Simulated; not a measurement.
# TiO: magnetic states, part 2 of 3

The task, for TiO: find which magnetic order is lowest.

DFT PBEsol, scalar-relativistic, plane waves, PAW for the base; runs at other levels say so in their headings and inputs. Earlier steps stand in the parts before. Steps at another level of theory say so in their titles or inputs.

## (6) Start: large parallel starting moments, with U = 3 eV

Contents of input.yaml:

```yaml
crystal:
  lattice:
    - [0.0, 2.2897694903, 2.2897694903]
    - [2.2897694903, 0.0, 2.2897694903]
    - [2.2897694903, 2.2897694903, 0.0]
  atoms:
    - { symbol: Ti, position: [0.0, 0.0, 0.0], spin: 2.5 }
    - { symbol: O, position: [0.25, 0.25, 0.25] }
basis:
  ecutwfc: 420
kpoints:
  mp_grid: { grid: [16, 16, 16] }
hamiltonian:
  xc: pbesol
  hubbard: { sites: [{ species: Ti, l: d, u_eff: 3.0 }] }
scf:
  occupations: { method: gaussian, width: 0.05 }
output:
  forces: true
  stress: true
  eigenvalues: true
  populations: true
magnetization:
  spin_polarized: true
```

Run with:

```sh
$ dft run input.yaml --threads 1 --pin off --max-ram 2560MiB --backend cpu --events-out ev --progress --plain --runs-dir out
```

Standard output:

```text
Warning: where an SCF of this run starts from atoms to list the orders of its open shells, Ti (site 0, from 0) starts with 2.00 μB on its 3d shell, in the place of the 2.50 μB that the deck gives it: its open shells can hold no more by Hund's first rule. To start from spheres of the given moment, type scf.initial_density.shell_occupations: []
Warning: RAYON_NUM_THREADS=1 ignored (pool sized by the plan → 1); use --threads N
Ti: projections on atomic orbitals take those of the free atom [Ne] 3s2 3p6 3d2 4s2, of charge +0.00 (hamiltonian.pseudopotentials.projection_atoms); the dataset's partial waves leave at most 4.1e-7 of an orbital's norm unspanned inside its sphere
O: projections on atomic orbitals take those of the free atom [He] 2s2 2p4, of charge +0.00 (hamiltonian.pseudopotentials.projection_atoms); the dataset's partial waves leave at most 1.9e-8 of an orbital's norm unspanned inside its sphere
Engine: dft, aarch64-unknown-linux-gnu
Pseudopotentials: kind: paw
Pseudopotential: Ti, paw, valence charge 12, recommended cutoff 420 eV (normal), Ti.paw
Pseudopotential: O, paw, valence charge 6, recommended cutoff 420 eV (normal), O.paw
Functional definition: PBEsol
  exchange = pbesol_x
  correlation = pbesol_c
Crystal: 2 atoms, lattice volume = 24.011 Å³
Basis set: ecut = 420 eV, 459 PW (Γ), exchange–correlation on 48×48×48 points (8 copies of the dense FFT grid, shifted against one another)
Bands: 15, of which v1, the nominal top of the filled ones, is band 9 counted from 1 (8 counted from 0)
Symmetry: 24 space group operations
Space group: F-43m (ITA 216), of the structure as read, at distance tolerance 2.9e-5 Å
Magnetic group: BNS 216.74 (UNI 1576), of the structure as read, at distance tolerance 2.9e-5 Å
k-points: 145 of 4096 (time reversal used)
Non-local potential: Ti, projectors of the file, l = 0: 3, l = 1: 2, l = 2: 3, l = 3: 1
Non-local potential: O, projectors of the file, l = 0: 2, l = 1: 2, l = 2: 1
PAW form: soft (Blöchl's): semilocal exchange-correlation on the pseudo side does not see the compensation charge
PAW frozen core: Ti, regenerated for the run's functional, and the local potential with it (the file was generated under x = pbe(κ = 0.804, μ = 0.2195149727645171), c = pbe(β = 0.06672455060314922))
PAW frozen core: O, regenerated for the run's functional, and the local potential with it (the file was generated under x = pbe(κ = 0.804, μ = 0.2195149727645171), c = pbe(β = 0.06672455060314922))
PAW one-centre angular grid: Ti, 590 points (default); XC on 64 Gauss nodes
PAW one-centre angular grid: O, 110 points (default); XC on 64 Gauss nodes
Initial density: superposition of atomic densities (chi_scale 0.1, normalization cell, long waves kept (reshape's long-wave potential 0.00 eV rms))
Starting moments: Σ|m| = 2.5 μB on 1 of 2 sites
Initial wavefunctions: pseudopotential atomic-orbital guess
Functional: x = pbesol(κ = 0.804, μ = 0.12345679012345678), c = pbesol(β = 0.046)
SCF iter   1: F=—  HF=-3033.654548 eV  |F-HF|=—  |Δ(HF+E_count)|=         —  Δρ=8.61e-2 (↑4.22e-2 ↓8.61e-2)  dr2=2.08e0  dr2_m=5.34e-1  M=2.000 μB ∫|m|=2.229 μB  β_m=0.30  ethr=3.10e-3  ⟨swp⟩=4.9  Hψ=19119  notcnv=0
preconditioner: auto → none  [metal: Δε(μ)=0.010 eV  Ē_g=12.160 eV  σ=0.050 eV  W_gap=0.12  n_scr=8 (ndim 8)  ℏωp=24.0 eV  f_vac=0.000  D(μ)=1.77/eV (n_scr^D=14)  sad-step TF]
SCF iter   2: F=—  HF=-3033.531119 eV  |F-HF|=—  |Δ(HF+E_count)|=   1.23e-1  Δρ=5.93e-2 (↑3.24e-2 ↓5.93e-2)  dr2=5.18e-1  dr2_m=3.99e-1  M=1.988 μB ∫|m|=2.141 μB  β_m=0.30  ethr=3.10e-3  ⟨swp⟩=2.4  Hψ=9215  notcnv=0  defer=270
SCF iter   3: F=—  HF=-3033.561368 eV  |F-HF|=—  |Δ(HF+E_count)|=   3.02e-2  Δρ=3.91e-2 (↑3.70e-2 ↓3.91e-2)  dr2=5.22e-2  dr2_m=3.04e-1  M=1.971 μB ∫|m|=2.078 μB  β_m=0.30  ethr=2.88e-3  ⟨swp⟩=2.3  Hψ=6491  notcnv=0  defer=270
SCF iter   4: F=—  HF=-3033.644675 eV  |F-HF|=—  |Δ(HF+E_count)|=   8.33e-2  Δρ=3.09e-2 (↑3.09e-2 ↓2.73e-2)  dr2=8.10e-3  dr2_m=1.83e-1  M=1.968 μB ∫|m|=2.059 μB  β_m=0.30  ethr=2.90e-4  ⟨swp⟩=2.1  Hψ=6647  notcnv=0  defer=259
SCF iter   5: F=—  HF=-3033.696248 eV  |F-HF|=—  |Δ(HF+E_count)|=   5.16e-2  Δρ=2.08e-2 (↑2.08e-2 ↓2.08e-2)  dr2=1.45e-4  dr2_m=9.52e-2  M=1.971 μB ∫|m|=2.058 μB  β_m=0.30  ethr=4.50e-5  ⟨swp⟩=2.1  Hψ=8162  notcnv=0  defer=252
SCF iter   6: F=—  HF=-3033.724297 eV  |F-HF|=—  |Δ(HF+E_count)|=   2.80e-2  Δρ=1.58e-2 (↑1.58e-2 ↓1.50e-2)  dr2=3.49e-4  dr2_m=5.21e-2  M=1.975 μB ∫|m|=2.058 μB  β_m=0.30  ethr=8.08e-7  ⟨swp⟩=2.3  Hψ=8249  notcnv=0  defer=251
SCF iter   7: F=—  HF=-3033.740480 eV  |F-HF|=—  |Δ(HF+E_count)|=   1.62e-2  Δρ=1.15e-2 (↑9.86e-3 ↓1.15e-2)  dr2=1.10e-3  dr2_m=2.49e-2  M=1.985 μB ∫|m|=2.069 μB  β_m=1.00  ethr=8.08e-7  ⟨swp⟩=2.0  Hψ=7991  notcnv=0  defer=251
SCF iter   8: F=—  HF=-3033.755912 eV  |F-HF|=—  |Δ(HF+E_count)|=   1.54e-2  Δρ=2.83e-3 (↑2.83e-3 ↓8.54e-4)  dr2=1.44e-3  dr2_m=6.18e-4  M=1.991 μB ∫|m|=2.070 μB  β_m=0.30  ethr=8.08e-7  ⟨swp⟩=2.8  Hψ=8815  notcnv=0  defer=253
SCF iter   9: F=—  HF=-3033.759428 eV  |F-HF|=—  |Δ(HF+E_count)|=   3.52e-3  Δρ=1.53e-3 (↑1.53e-3 ↓6.88e-4)  dr2=1.34e-4  dr2_m=2.60e-4  M=1.992 μB ∫|m|=2.072 μB  β_m=1.00  ethr=8.08e-7  ⟨swp⟩=2.3  Hψ=7584  notcnv=0  defer=252
SCF iter  10: F=—  HF=-3033.761674 eV  |F-HF|=—  |Δ(HF+E_count)|=   2.25e-3  Δρ=5.59e-4 (↑5.59e-4 ↓1.66e-4)  dr2=3.21e-5  dr2_m=2.14e-5  M=1.993 μB ∫|m|=2.073 μB  β_m=1.00  ethr=7.47e-7  ⟨swp⟩=2.3  Hψ=6485  notcnv=0  defer=252
SCF iter  11: F=—  HF=-3033.763311 eV  |F-HF|=—  |Δ(HF+E_count)|=   1.64e-3  Δρ=4.98e-4 (↑4.98e-4 ↓1.98e-4)  dr2=2.96e-5  dr2_m=2.36e-5  M=1.993 μB ∫|m|=2.074 μB  β_m=1.00  ethr=1.79e-7  ⟨swp⟩=2.7  Hψ=6715  notcnv=0  defer=252
SCF iter  12: F=—  HF=-3033.764539 eV  |F-HF|=—  |Δ(HF+E_count)|=   1.23e-3  Δρ=6.03e-4 (↑6.03e-4 ↓9.77e-5)  dr2=5.40e-5  dr2_m=1.99e-5  M=1.993 μB ∫|m|=2.075 μB  β_m=1.00  ethr=1.65e-7  ⟨swp⟩=2.0  Hψ=6245  notcnv=0  defer=252
SCF iter  13: F=—  HF=-3033.765601 eV  |F-HF|=—  |Δ(HF+E_count)|=   1.06e-3  Δρ=1.74e-3 (↑1.74e-3 ↓6.27e-4)  dr2=7.13e-4  dr2_m=7.16e-5  M=1.993 μB ∫|m|=2.077 μB  β_m=1.00  ethr=1.65e-7  ⟨swp⟩=2.1  Hψ=6594  notcnv=0  defer=252
SCF iter  14: F=—  HF=-3033.766491 eV  |F-HF|=—  |Δ(HF+E_count)|=   8.90e-4  Δρ=2.08e-3 (↑2.08e-3 ↓9.76e-4)  dr2=1.21e-3  dr2_m=7.02e-5  M=1.993 μB ∫|m|=2.078 μB  β_m=1.00  ethr=1.65e-7  ⟨swp⟩=2.5  Hψ=6521  notcnv=0  defer=251
SCF iter  15: F=—  HF=-3033.767300 eV  |F-HF|=—  |Δ(HF+E_count)|=   8.09e-4  Δρ=2.43e-3 (↑2.43e-3 ↓1.25e-3)  dr2=1.84e-3  dr2_m=8.14e-5  M=1.993 μB ∫|m|=2.080 μB  β_m=1.00  ethr=1.65e-7  ⟨swp⟩=2.5  Hψ=6395  notcnv=0  defer=249
SCF iter  16: F=—  HF=-3033.767743 eV  |F-HF|=—  |Δ(HF+E_count)|=   4.42e-4  Δρ=1.11e-3 (↑1.11e-3 ↓7.52e-4)  dr2=4.57e-4  dr2_m=1.67e-5  M=1.993 μB ∫|m|=2.079 μB  β_m=0.30  ethr=1.65e-7  ⟨swp⟩=2.1  Hψ=6920  notcnv=0  defer=249
Mixer restart at iter 16: flushing history
spin-set hold released at iteration 16 (site moments' squared step at or under half its running peak, from the soft ceiling on): the magnetisation degrees of freedom join the quasi-Newton model from the next iteration; the mixer history was flushed
SCF iter  17: F=—  HF=-3033.768228 eV  |F-HF|=—  |Δ(HF+E_count)|=   4.85e-4  Δρ=9.65e-4 (↑9.65e-4 ↓4.40e-4)  dr2=1.51e-4  dr2_m=2.58e-5  M=1.993 μB ∫|m|=2.078 μB  β_m=0.63  ethr=1.65e-7  ⟨swp⟩=2.1  Hψ=6861  notcnv=0  defer=249
SCF iter  18: F=—  HF=-3033.769409 eV  |F-HF|=—  |Δ(HF+E_count)|=   1.18e-3  Δρ=1.80e-3 (↑1.80e-3 ↓7.18e-4)  dr2=1.18e-3  dr2_m=9.43e-5  M=1.993 μB ∫|m|=2.082 μB  β_m=0.32  ethr=1.65e-7  ⟨swp⟩=2.3  Hψ=7135  notcnv=0  defer=247
SCF iter  19: F=—  HF=-3033.769739 eV  |F-HF|=—  |Δ(HF+E_count)|=   3.30e-4  Δρ=7.55e-4 (↑7.55e-4 ↓1.50e-4)  dr2=4.47e-5  dr2_m=4.07e-5  M=1.993 μB ∫|m|=2.080 μB  β_m=0.60  ethr=1.65e-7  ⟨swp⟩=2.3  Hψ=7165  notcnv=0  defer=247
SCF iter  20: F=—  HF=-3033.770184 eV  |F-HF|=—  |Δ(HF+E_count)|=   4.45e-4  Δρ=5.56e-4 (↑5.56e-4 ↓2.30e-4)  dr2=4.43e-5  dr2_m=2.83e-5  M=1.993 μB ∫|m|=2.082 μB  β_m=0.78  ethr=1.65e-7  ⟨swp⟩=2.1  Hψ=6837  notcnv=0  defer=247
SCF iter  21: F=—  HF=-3033.770232 eV  |F-HF|=—  |Δ(HF+E_count)|=   4.84e-5  Δρ=6.14e-5 (↑6.14e-5 ↓9.92e-6)  dr2=9.14e-7  dr2_m=2.36e-7  M=1.993 μB ∫|m|=2.083 μB  β_m=0.88  ethr=1.65e-7  ⟨swp⟩=2.0  Hψ=6820  notcnv=0  defer=246
iter 22 did not close the SCF: its close was put off for a magnetic moment that had not settled (scf_convergence_deferred on its scf_iter line)
SCF iter  22: F=-3033.770232 eV  HF=-3033.770232 eV  |F-HF|=1.20e-8  |Δ(HF+E_count)|=   2.41e-7  Δρ=1.09e-5 (↑1.09e-5 ↓2.85e-6)  dr2=2.09e-8  dr2_m=9.14e-9  M=1.993 μB ∫|m|=2.083 μB  β_m=0.94  ethr=5.56e-10  ⟨swp⟩=5.9  Hψ=19291  notcnv=0
SCF iter  23: F=-3033.770232 eV  HF=-3033.770232 eV  |F-HF|=9.55e-11  |Δ(HF+E_count)|=   3.77e-9  Δρ=1.09e-6 (↑7.74e-7 ↓1.09e-6)  dr2=3.61e-11  dr2_m=1.84e-10  M=1.993 μB ∫|m|=2.083 μB  ethr=1.16e-10  ⟨swp⟩=2.0  Hψ=12150  notcnv=0
SCF 1 converged in 23 iterations: F = -3033.770232 eV  dr2 = 3.61e-11
Symmetry: 8 space group operations
k-points: 349 of 4096 (time reversal used)
Initial density: read from a saved state, or passed on in memory by an earlier SCF of this step, an earlier step, the calling program or the single point that the run made first
Starting moments: Σ|m| = 2.5 μB on 1 of 2 sites; this step starts from the density that it was given
SCF iter   1: F=—  HF=-3033.917708 eV  |F-HF|=—  |Δ(HF+E_count)|=         —  Δρ=5.06e-2 (↑5.06e-2 ↓2.62e-3)  dr2=3.09e-1  dr2_m=1.43e-1  M=1.902 μB ∫|m|=1.909 μB  ethr=5.56e-6  ⟨swp⟩=1.0  Hψ=74105  notcnv=0
preconditioner: auto → none  [metal: Δε(μ)=0.004 eV  Ē_g=12.796 eV  σ=0.050 eV  W_gap=0.05  n_scr=8 (ndim 8)  ℏωp=24.0 eV  f_vac=0.000  D(μ)=1.19/eV (n_scr^D=14)]
SCF iter   2: F=—  HF=-3033.953913 eV  |F-HF|=—  |Δ(HF+E_count)|=         —  Δρ=3.73e-3 (↑2.04e-3 ↓3.73e-3)  dr2=2.68e-3  dr2_m=4.85e-4  M=1.420 μB ∫|m|=1.433 μB  ethr=5.56e-6  ⟨swp⟩=1.0  Hψ=63015  notcnv=0
SCF iter   3: F=—  HF=-3033.957513 eV  |F-HF|=—  |Δ(HF+E_count)|=   3.60e-3  Δρ=3.99e-4 (↑3.99e-4 ↓2.75e-4)  dr2=4.86e-5  dr2_m=8.81e-6  M=1.266 μB ∫|m|=1.278 μB  ethr=5.56e-6  ⟨swp⟩=1.0  Hψ=33385  notcnv=0
SCF iter   4: F=—  HF=-3033.957566 eV  |F-HF|=—  |Δ(HF+E_count)|=   5.28e-5  Δρ=4.90e-5 (↑4.90e-5 ↓3.58e-5)  dr2=7.03e-7  dr2_m=8.11e-8  M=1.250 μB ∫|m|=1.262 μB  ethr=2.70e-7  ⟨swp⟩=1.0  Hψ=29284  notcnv=0
SCF iter   5: F=-3033.957566 eV  HF=-3033.957566 eV  |F-HF|=2.39e-8  |Δ(HF+E_count)|=   9.29e-8  Δρ=7.43e-6 (↑7.43e-6 ↓4.57e-6)  dr2=2.43e-8  dr2_m=1.28e-9  M=1.251 μB ∫|m|=1.263 μB  ethr=5.56e-10  ⟨swp⟩=1.0  Hψ=29685  notcnv=0
SCF iter   6: F=-3033.957566 eV  HF=-3033.957566 eV  |F-HF|=2.40e-8  |Δ(HF+E_count)|=  1.09e-11  Δρ=7.44e-6 (↑7.44e-6 ↓4.57e-6)  dr2=2.44e-8  dr2_m=1.27e-9  M=1.251 μB ∫|m|=1.263 μB  ethr=1.35e-10  ⟨swp⟩=1.0  Hψ=30339  notcnv=0
SCF 2 converged in 6 iterations: F = -3033.957566 eV  dr2 = 2.44e-8
SCF iter   1: F=—  HF=-3033.922514 eV  |F-HF|=—  |Δ(HF+E_count)|=         —  Δρ=5.05e-2 (↑5.05e-2 ↓3.69e-3)  dr2=3.03e-1  dr2_m=1.44e-1  M=1.868 μB ∫|m|=1.882 μB  ethr=5.56e-6  ⟨swp⟩=1.0  Hψ=74120  notcnv=0
preconditioner: auto → none  [metal: Δε(μ)=0.003 eV  Ē_g=12.801 eV  σ=0.050 eV  W_gap=0.03  n_scr=8 (ndim 8)  ℏωp=24.0 eV  f_vac=0.000  D(μ)=1.29/eV (n_scr^D=14)]
SCF iter   2: F=—  HF=-3033.956009 eV  |F-HF|=—  |Δ(HF+E_count)|=         —  Δρ=4.54e-3 (↑2.57e-3 ↓4.54e-3)  dr2=3.57e-3  dr2_m=1.70e-3  M=1.649 μB ∫|m|=1.673 μB  ethr=5.56e-6  ⟨swp⟩=1.0  Hψ=62267  notcnv=0
SCF iter   3: F=—  HF=-3033.972508 eV  |F-HF|=—  |Δ(HF+E_count)|=   1.65e-2  Δρ=1.25e-3 (↑1.25e-3 ↓8.74e-4)  dr2=3.94e-4  dr2_m=7.47e-5  M=1.378 μB ∫|m|=1.397 μB  ethr=5.56e-6  ⟨swp⟩=1.0  Hψ=33750  notcnv=0
SCF iter   4: F=—  HF=-3033.973722 eV  |F-HF|=—  |Δ(HF+E_count)|=   1.21e-3  Δρ=2.25e-4 (↑2.04e-4 ↓2.25e-4)  dr2=2.54e-5  dr2_m=7.08e-7  M=1.259 μB ∫|m|=1.279 μB  ethr=2.19e-6  ⟨swp⟩=1.0  Hψ=34405  notcnv=0
SCF iter   5: F=—  HF=-3033.973722 eV  |F-HF|=—  |Δ(HF+E_count)|=   4.58e-7  Δρ=2.50e-5 (↑2.04e-5 ↓2.50e-5)  dr2=1.91e-7  dr2_m=4.92e-8  M=1.266 μB ∫|m|=1.285 μB  ethr=1.41e-7  ⟨swp⟩=1.0  Hψ=25097  notcnv=0
SCF iter   6: F=-3033.973722 eV  HF=-3033.973722 eV  |F-HF|=1.19e-8  |Δ(HF+E_count)|=   1.63e-8  Δρ=6.54e-6 (↑6.54e-6 ↓3.15e-6)  dr2=1.35e-8  dr2_m=7.38e-10  M=1.266 μB ∫|m|=1.286 μB  ethr=5.56e-10  ⟨swp⟩=1.0  Hψ=28589  notcnv=0
SCF iter   7: F=-3033.973722 eV  HF=-3033.973722 eV  |F-HF|=1.19e-8  |Δ(HF+E_count)|=  1.36e-11  Δρ=6.56e-6 (↑6.56e-6 ↓3.15e-6)  dr2=1.35e-8  dr2_m=7.44e-10  M=1.266 μB ∫|m|=1.286 μB  ethr=7.50e-11  ⟨swp⟩=1.0  Hψ=30255  notcnv=0
SCF 3 converged in 7 iterations: F = -3033.973722 eV  dr2 = 1.35e-8
iter 1 solved again at ethr=1.12e-8 eV; its pass at ethr=3.10e-3 eV (dr2=2.01e-6 eV) is discarded
SCF iter   1: F=—  HF=-3033.973722 eV  |F-HF|=—  |Δ(HF+E_count)|=         —  Δρ=6.61e-6 (↑6.61e-6 ↓3.21e-6)  dr2=1.40e-8  dr2_m=7.41e-10  M=1.266 μB ∫|m|=1.286 μB  β_m=0.30  ethr=1.12e-8  ⟨swp⟩=3.0  Hψ=76292  notcnv=0
preconditioner: auto → none  [metal: Δε(μ)=0.002 eV  Ē_g=12.571 eV  σ=0.050 eV  W_gap=0.02  n_scr=8 (ndim 8)  ℏωp=24.0 eV  f_vac=0.000  D(μ)=1.08/eV (n_scr^D=14)]
SCF iter   2: F=-3033.973722 eV  HF=-3033.973722 eV  |F-HF|=7.15e-10  |Δ(HF+E_count)|=   4.04e-9  Δρ=2.17e-6 (↑2.17e-6 ↓1.66e-6)  dr2=1.13e-9  dr2_m=4.27e-10  M=1.266 μB ∫|m|=1.286 μB  ethr=7.77e-11  ⟨swp⟩=4.0  Hψ=33314  notcnv=0
SCF 4 converged in 2 iterations: F = -3033.973722 eV  dr2 = 1.13e-9
Symmetry: 4 space group operations
k-points: 621 of 4096 (time reversal used)
Initial wavefunctions: those read from a saved state, or passed on in memory by an earlier step or the calling program
iter 1 solved again at ethr=6.27e-12 eV; its pass at ethr=5.56e-6 eV (dr2=1.13e-9 eV) is discarded
SCF iter   1: F=—  HF=-3033.973722 eV  |F-HF|=—  |Δ(HF+E_count)|=         —  Δρ=2.18e-6 (↑2.18e-6 ↓1.66e-6)  dr2=1.13e-9  dr2_m=4.27e-10  M=1.266 μB ∫|m|=1.286 μB  ethr=6.27e-12  ⟨swp⟩=1.0  Hψ=111624  notcnv=0
SCF iter   2: F=—  HF=-3033.973729 eV  |F-HF|=—  |Δ(HF+E_count)|=   6.89e-6  Δρ=2.09e-4 (↑2.09e-4 ↓1.81e-4)  dr2=3.25e-5  dr2_m=1.11e-7  M=1.266 μB ∫|m|=1.286 μB  ethr=5.56e-6  ⟨swp⟩=1.0  Hψ=81061  notcnv=0
SCF iter   3: F=—  HF=-3033.973722 eV  |F-HF|=—  |Δ(HF+E_count)|=   7.12e-6  Δρ=1.56e-5 (↑1.34e-5 ↓1.56e-5)  dr2=5.49e-8  dr2_m=1.44e-8  M=1.266 μB ∫|m|=1.286 μB  ethr=5.56e-10  ⟨swp⟩=2.0  Hψ=52568  notcnv=0
SCF iter   4: F=-3033.973722 eV  HF=-3033.973722 eV  |F-HF|=1.14e-11  |Δ(HF+E_count)|=   2.36e-7  Δρ=2.89e-7 (↑2.89e-7 ↓2.02e-7)  dr2=1.34e-11  dr2_m=9.74e-12  M=1.266 μB ∫|m|=1.286 μB  ethr=5.56e-10  ⟨swp⟩=1.0  Hψ=42228  notcnv=0
an SCF along what the orbitals of the run's state read of its open shells (or to have them read: on a GPU, or by another smearing), with 20 of the crystal's symmetry operations given up (621 k-points in place of 145), reached no lower state that the run goes on to. This is no proof of a minimum
SCF converged after 2 iterations
Magnetization: 1.2659 μB (9.6330 up, 8.3670 down)
Absolute magnetization: 1.2847 μB (∫|ρ↑−ρ↓|, with the PAW one-centre terms)
Spin contamination: 0.0081 ħ² per cell (⟨S²⟩ above its minimum at these occupations)
Per-site moments (μB) at R_I (Å): [(0.7564837465627109, 0.8179869008067675), (0.014150971959635505, 0.8179869008067675)]
Free energy (F): -3033.973722 eV
Harris-Foulkes:  -3033.973722 eV  (|F-HF|=7.15e-10)
Internal energy: -3033.972376 eV  (E = F + TS)
E sigma→0 (E₀):  -3033.973049 eV
Entropy (-TS):   -0.001346 eV (-0.673 meV/atom)
Fermi energy:    13.540065 eV
--- Per-component energies (eV) ---
  E_band       = -159.069502
  E_kinetic    = 451.540118
  E_local      = -1196.763489  (includes V_loc(G=0)·N_el)
  E_nonlocal   = 59.148475
  E_hartree    = 475.253257
  E_xc         = -170.373732
  E_vxc        = -216.144497  (∫ρ·V_xc dr)
  E_hubbard    = 2.140293  (on-site DFT+U / exact-exchange correction)
  E_vhub       = 0.188147  (the Hubbard potential's part of the band-sum identity)
  E_paw        = -1176.067694  (= ΣΔE_a)
  E_vpaw       = -207.548620  (= ΣTr[D̂ρ^β])
  E_aug_tail   = 0.002702  (compensation charges beyond the density's cutoff)
  E_ewald      = -1479.026979
  E_core_change = 0.174672  (= ΣΔE_core)
  E_smearing   = -0.001346  (= −TS)
  E_closure    = 0.000000  (closes the sum)
  Σ components = -3033.973722   (vs F -3033.973722, Δ=0.00e0)
--- Forces (eV/Å), atoms counted from 1 ---
  atom   1  Ti     0.00000000     0.00000000    -0.00000000
  atom   2  O     -0.00000000     0.00000000    -0.00000000
  max |Σ_I F_I| component: 2.78e-17 eV/Å
--- Stress (GPa, compression-positive) ---
       13.557152      -0.000000       0.000000
       -0.000000      13.213260      -0.000000
        0.000000      -0.000000      13.557152
  P = ⅓ Tr σ = 13.4425 GPa (134.425 kbar)
--- Band table (eV; the first three rows and the last of 698) ---
  k-point 0 ↑: bands = ["-44.4201", "-20.9224", "-20.5945", "-20.5945", "-7.7093", "6.3449", "6.3449", "6.5289", "11.9645", "12.2692", "14.8087", "17.1008", "17.1008", "17.5507", "27.1719"]
  k-point 1 ↑: bands = ["-44.4184", "-20.9291", "-20.6060", "-20.5964", "-7.6802", "6.2937", "6.3598", "6.5227", "12.1531", "12.2536", "14.7732", "17.0523", "17.0982", "17.5381", "26.5171"]
  k-point 2 ↑: bands = ["-44.4134", "-20.9497", "-20.6368", "-20.6019", "-7.5980", "6.1373", "6.4012", "6.5513", "12.2212", "12.6552", "14.6905", "16.8972", "17.0780", "17.5168", "25.1833"]
  k-point 348 ↓: bands = ["-43.4141", "-20.8557", "-19.5460", "-19.5460", "-6.7190", "5.6953", "7.5454", "7.5454", "12.9896", "15.3297", "16.6853", "16.6853", "17.7115", "20.9832", "23.2640"]
Occupation matrices written to <dir>
--- Löwdin populations: 2 sites ---
  site symbol       q [e]    m [muB]
     0     Ti     11.1496     1.2399
     1      O      6.7042    -0.0040
  spilling = 0.008121 (of n_electrons = 18.000000)
```

Wall time 4.5 min (1 thread of Arm Neoverse V2, shared host); peak memory 1.5 GiB.

Result: -1516.9865 eV/atom at zero smearing, pressure 13.44 GPa and no gap on the mesh. Site moments in spheres: Ti +0.76 μB; cell moment 1.27 μB. The log warns that the count of filled bands differs between k-points.

[end of part 2 of 3]
